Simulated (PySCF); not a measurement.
# C2H6Se (dimethyl selenide) at 6 levels

Aim: a comparison of 6 runs (HF/STO-3G, HF/3-21G, B3LYP/6-31G*, M06-2X/def2-SVP, PBE0/def2-SVP, TPSS/6-311G**) of C2H6Se (dimethyl selenide). 

Program for the calculation: PySCF 2.14.0.

1 further run of the same task is left out (set aside as unsound or not needed).

### 1 The molecule

C2H6Se: 9 atoms, total charge 0, spin state singlet. SMILES: `C[Se]C`. Geometry: relaxed at PBE0-D4/def2-TZVP.

Bond lengths: C1–Se2 1.940 Å, Se2–C3 1.940 Å, C1–H4 1.090 Å, C1–H5 1.089 Å, C1–H6 1.090 Å, C3–H7 1.090 Å, C3–H8 1.090 Å, C3–H9 1.089 Å. Some angles: C1–Se2–C3 96.9°, Se2–C1–H4 110.4°, Se2–C1–H5 107.0°, Se2–C1–H6 110.4°, Se2–C3–H7 110.4°, Se2–C3–H8 110.4°, Se2–C3–H9 107.0°, H4–C1–H5 109.3°, H4–C1–H6 110.4°, H5–C1–H6 109.3°.

### 2 Energy and gradient at HF/STO-3G (run 1)

The input, calc.py:

```python
import pyscf.grad
from pyscf import gto, scf

system = gto.M(
    atom=[
    ('C', (-0.594400, 0.668400, -1.138000)),
    ('Se', (1.137100, 0.569700, -0.268200)),
    ('C', (0.625700, -0.672800, 1.131400)),
    ('H', (-0.892600, -0.313800, -1.503200)),
    ('H', (-0.489400, 1.349300, -1.982000)),
    ('H', (-1.343000, 1.060700, -0.450400)),
    ('H', (-0.158200, -0.242200, 1.753800)),
    ('H', (0.291600, -1.615500, 0.699100)),
    ('H', (1.511500, -0.850200, 1.740300)),
],
    verbose=4,
    basis='sto-3g',
    max_memory=1860,
)

calc0 = scf.RHF(system)
calc0.conv_tol = 1e-10
calc0.kernel()
if not calc0.converged:
    calc0 = calc0.newton().run(calc0.mo_coeff, calc0.mo_occ)

etot = calc0.e_tot
print('E(%s) = %.9f' % ('HF', etot))
grad = calc0.Gradients().kernel()
dip = calc0.dip_moment()
pop, q = calc0.mulliken_pop()
```

Started as:

```
$ OMP_NUM_THREADS=1 python calc.py
```

What it wrote:

```text
PySCF version 2.14.0

[... 59 lines left out ...]
converged SCF energy = -2451.86331157951
[... 12 lines left out ...]
Dipole moment(X, Y, Z, Debye): -1.30935, -0.66771,  0.30920
[... 44 lines left out ...]
charge of    8H =      0.07624
```

It took 4.5 s on 1 thread of Intel Xeon at 2.50GHz (Skylake/Cascade Lake), shared host; peak memory 0.12 GiB.

### 3 Energy and forces at HF/3-21G (run 2)

The input, calc.py:

```python
import pyscf.grad
from pyscf import gto

mol = gto.M(
    atom=[
    ('C', (-0.594400, 0.668400, -1.138000)),
    ('Se', (1.137100, 0.569700, -0.268200)),
    ('C', (0.625700, -0.672800, 1.131400)),
    ('H', (-0.892600, -0.313800, -1.503200)),
    ('H', (-0.489400, 1.349300, -1.982000)),
    ('H', (-1.343000, 1.060700, -0.450400)),
    ('H', (-0.158200, -0.242200, 1.753800)),
    ('H', (0.291600, -1.615500, 0.699100)),
    ('H', (1.511500, -0.850200, 1.740300)),
],
    verbose=4,
    basis='3-21g',
    spin=0,
    charge=0,
    max_memory=1860,
)

mf = mol.RHF()
mf.conv_tol = 1e-10
mf.kernel()
if not mf.converged:
    mf = mf.newton().run(mf.mo_coeff, mf.mo_occ)

e_tot = mf.e_tot
print('E = %.10f Eh' % e_tot)
grad = mf.Gradients().kernel()
mf.analyze()
```

Started as:

```
$ OMP_NUM_THREADS=1 python calc.py
```

What it wrote:

```text
PySCF version 2.14.0

[... 77 lines left out ...]
One-electron Energy =                -3809.449881920926600
[... 12 lines left out ...]
MO #8   energy= -8.84499851675644  occ= 2
[... 10 lines left out ...]
MO #19  energy= -0.784883817679339 occ= 2
[... 10 lines left out ...]
MO #30  energy= 0.301765785923099  occ= 0
[... 10 lines left out ...]
MO #41  energy= 0.981299523610291  occ= 0
[... 10 lines left out ...]
MO #52  energy= 1.9808239545691    occ= 0
[... 64 lines left out ...]
Dipole moment(X, Y, Z, Debye): -1.25610, -0.64046,  0.29669
```

It took 4.8 s on 1 thread of Intel Xeon at 2.50GHz (Skylake/Cascade Lake), shared host; peak memory 0.13 GiB.

Runs 3 to 5 aren't shown in full; the table further down has their settings and results.

### 4 Energy and gradient at TPSS/6-311G(d,p) (run 6)

The input, input.py:

```python
from pyscf import gto, dft

system = gto.Mole()
system.atom = '''
C     -0.594400     0.668400    -1.138000
Se     1.137100     0.569700    -0.268200
C      0.625700    -0.672800     1.131400
H     -0.892600    -0.313800    -1.503200
H     -0.489400     1.349300    -1.982000
H     -1.343000     1.060700    -0.450400
H     -0.158200    -0.242200     1.753800
H      0.291600    -1.615500     0.699100
H      1.511500    -0.850200     1.740300
'''
system.verbose = 4
system.max_memory = 1860
system.spin = 0
system.basis = '6-311g**'
system.build()

ks = dft.RKS(system, xc='tpss')
ks.grids.level = 5
ks.conv_tol = 1e-10
ks.kernel()
if not ks.converged:
    ks = ks.newton().run(ks.mo_coeff, ks.mo_occ)

e_tot = ks.e_tot
print('E = %.10f Eh' % e_tot)
grad = ks.nuc_grad_method().kernel()
dip = ks.dip_moment()
pop, q = ks.mulliken_pop()
```

Started as:

```
$ OMP_NUM_THREADS=1 python input.py
```

What it wrote:

```text
PySCF version 2.14.0

[... 80 lines left out ...]
converged SCF energy = -2481.30756862603
[... 13 lines left out ...]
Dipole moment(X, Y, Z, Debye): -1.35027, -0.68845,  0.31892
[... 126 lines left out ...]
charge of    8H =      0.13936
```

It took 1.8 min on 1 thread of Intel Xeon at 2.50GHz (Skylake/Cascade Lake), shared host; peak memory 1.2 GiB.

### 5 All runs side by side

```csv
run,level,Cartesian functions,integration grid,energy (Eh),dipole moment (D),HOMO energy (eV),LUMO energy (eV),wall time
1,HF/STO-3G,no,–,-2451.863312,1.50,-6.61,10.22,4.5 s
2,HF/3-21G,no,–,-2467.271958,1.44,-8.47,4.96,4.8 s
3,B3LYP/6-31G* (Cartesian functions),yes,5,-2481.117337,1.67,-5.61,0.63,48 s
4,M06-2X/def2-SVP,no,5,-2480.991934,1.52,-7.02,1.68,68 s
5,PBE0/def2-SVP,no,5,-2480.633458,1.47,-5.87,0.88,48 s
6,TPSS/6-311G**,no,5,-2481.307569,1.55,-4.91,-0.17,1.8 min
```

### 6 What came out

| quantity | value |
| --- | --- |
| run 6: total energy | -2481.30757 Eh |
| run 6: dipole moment | 1.55 D |
| run 6: HOMO energy | -4.91 eV |
| run 6: LUMO energy | -0.17 eV |
| run 6: HOMO–LUMO gap | 4.74 eV |
| run 6: largest force on an atom | 0.671 eV/Å |

What this shows: The dipole moment (its size) runs from 1.44 D (HF/3-21G) to 1.67 D (B3LYP/6-31G*). The two ends differ in method and basis. The HOMO–LUMO gap runs from 4.74 eV (TPSS/6-311G**) to 16.82 eV (HF/STO-3G). Totals of different functionals can't be ranked against each other. In run 1 the basis is minimal, so the values are rough. All runs together took 4.7 min, the longest 1.8 min.
